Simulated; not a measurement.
**C2H3BO: rigid torsion scan**

Wanted for C2H3BO: a rigid torsion scan. SMILES: OC1=CB1.

Computed with the Python package of the program. Level of theory: r2SCAN0/6-31G*.

## 1. Starting point

Bond lengths: O1–C2 1.327 Å, C2–C3 1.374 Å, C2–B4 1.562 Å, C3–B4 1.509 Å, O1–H5 1.068 Å, C3–H6 1.097 Å, B4–H7 1.144 Å. Angles: O1–C2–C3 148.1°, O1–C2–B4 150.4°, C3–C2–B4 61.5°, C2–O1–H5 121.2°, C2–C3–B4 65.4°, C2–C3–H6 150.9°, B4–C3–H6 143.6°, C2–B4–C3 53.1°, C2–B4–H7 149.7°, C3–B4–H7 157.0°.

No structure file is read: the coordinates are typed or built in the script.

## 2. The code

The input, torsion_c2h3bo.py:

```python
'''Energy of C2H3BO as one group turns about a bond.'''

import dft as az
from ase import Atoms

atoms = Atoms(['O', 'C', 'C', 'B', 'H', 'H', 'H'], positions=[
    (-1.7187, 0.2947, -0.0602),
    (-0.4258, 0.0332, 0.0875),
    (0.5843, -0.4469, 0.8864),
    (1.0271, 0.0029, -0.4847),
    (-2.0987, 0.7119, -0.9668),
    (0.9437, -0.8368, 1.8471),
    (1.7493, 0.173, -1.355),
])

# start the scan from a relaxed geometry
first = (
    az.Crystal.molecule_from_ase(atoms).calculation()
    .basis(gaussian='6-31G*')
    .functional('r2scan0')
    .relax(force_tolerance=0.02, max_steps=80)
)
atoms.positions = first.run(threads=1, pin='off').report['positions_ang']

start = atoms.get_dihedral(2, 1, 0, 4)
energies = {}
for turn in range(0, 360, 30):
    turned = atoms.copy()
    turned.set_dihedral(2, 1, 0, 4, start + turn, indices=[0, 4])
    base = az.Crystal.molecule_from_ase(turned).calculation()
    base = base.basis(gaussian='6-31G*')
    base = base.functional('r2scan0')
    energies[round((start + turn) % 360)] = base.run(threads=1, pin='off').report['free_energy_ev']
floor = min(energies.values())
print('dihedral C2-C1-O0-H4 (deg)   E - E(min) (kcal/mol)')
for angle, e in sorted(energies.items()):
    print(f'{angle:8d} {23.060548 * (e - floor):14.3f}  ' + '#' * int(30 * (e - floor) / max(max(energies.values()) - floor, 1e-9)))
```

## 3. Launch

Launch:

```console
> python torsion_c2h3bo.py
```

Log:

```text
dihedral C2-C1-O0-H4 (deg)   E - E(min) (kcal/mol)
      30          4.241  ##########
      60          9.461  #######################
      90         11.909  #############################
     120          8.459  #####################
     150          2.671  ######
     180          0.000
     210          2.669  ######
     240          8.458  #####################
     270         11.909  ##############################
     300          9.462  #######################
     330          4.242  ##########
     360          1.730  ####
```

Wall time 55 s (1 thread of Arm Neoverse V1, shared host); peak memory 0.22 GiB.

## 4. How the relaxation of run 0 went

Relaxation path:

```
step  E - E(step 1) (eV)  largest force component (eV/Å)
   1              0.0000                          3.5038
   2             -0.6308                          1.4867
   3             -0.7522                          0.7295
   4             -0.7627                          0.1743
   5             -0.7639                          0.1614
   6             -0.7645                          0.0160
```

Step 1 is the start.

Before: Bond lengths: O1–C2 1.327 Å, C2–C3 1.374 Å, C2–B4 1.562 Å, C3–B4 1.509 Å, O1–H5 1.068 Å, C3–H6 1.097 Å, B4–H7 1.144 Å. Angles: O1–C2–C3 148.1°, O1–C2–B4 150.4°, C3–C2–B4 61.5°, C2–O1–H5 121.2°, C2–C3–B4 65.4°, C2–C3–H6 150.9°, B4–C3–H6 143.6°, C2–B4–C3 53.1°, C2–B4–H7 149.7°, C3–B4–H7 157.0°.

After: Bond lengths: O1–C2 1.327 Å, C2–C3 1.348 Å, C2–B4 1.472 Å, C3–B4 1.470 Å, O1–H5 0.963 Å, C3–H6 1.080 Å, B4–H7 1.183 Å. Angles: O1–C2–C3 137.8°, O1–C2–B4 159.5°, C3–C2–B4 62.7°, C2–O1–H5 108.3°, C2–C3–B4 62.8°, C2–C3–H6 140.6°, B4–C3–H6 156.6°, C2–B4–C3 54.5°, C2–B4–H7 153.7°, C3–B4–H7 151.8°.

Run 0 is this relaxation; the runs after it count from 1.

## 5. Run by run

One row for each of the 12 runs:

```tsv
run	turn (°)	energy from run 1 (eV)	SCF cycles	CPU time (s)
1	0	0.0000	14	2.6
2	30	0.1158	14	2.6
3	60	0.3668	15	2.6
4	90	0.5164	15	2.6
5	120	0.4103	15	2.6
6	150	0.1840	15	2.6
7	180	0.0750	14	2.6
8	210	0.1839	15	2.6
9	240	0.4102	15	2.6
10	270	0.5164	15	2.6
11	300	0.3668	15	2.6
12	330	0.1158	14	2.6
```

## 6. Outcome

| quantity | value |
| --- | --- |
| runs compared | 12 |
| range of energy | 0.516 eV |
| lowest point, turn (°) | 0 |

**Reading.** The lowest point lies at a turn of 0°, the highest 0.516 eV (49.8 kJ/mol) above it at 90°. The grid can miss the true lowest and highest points, and the rest of the molecule is held rigid. Run 0: The relaxation took 5 moves; the largest shift is 0.233 Å, of atom 6 (H). The scan is rigid and the energies are electronic, in a modest basis. With rigid groups the curve can differ much from the relaxed path, the start wasn't checked as a minimum of this torsion, and equivalent turns needn't return to the same energy.
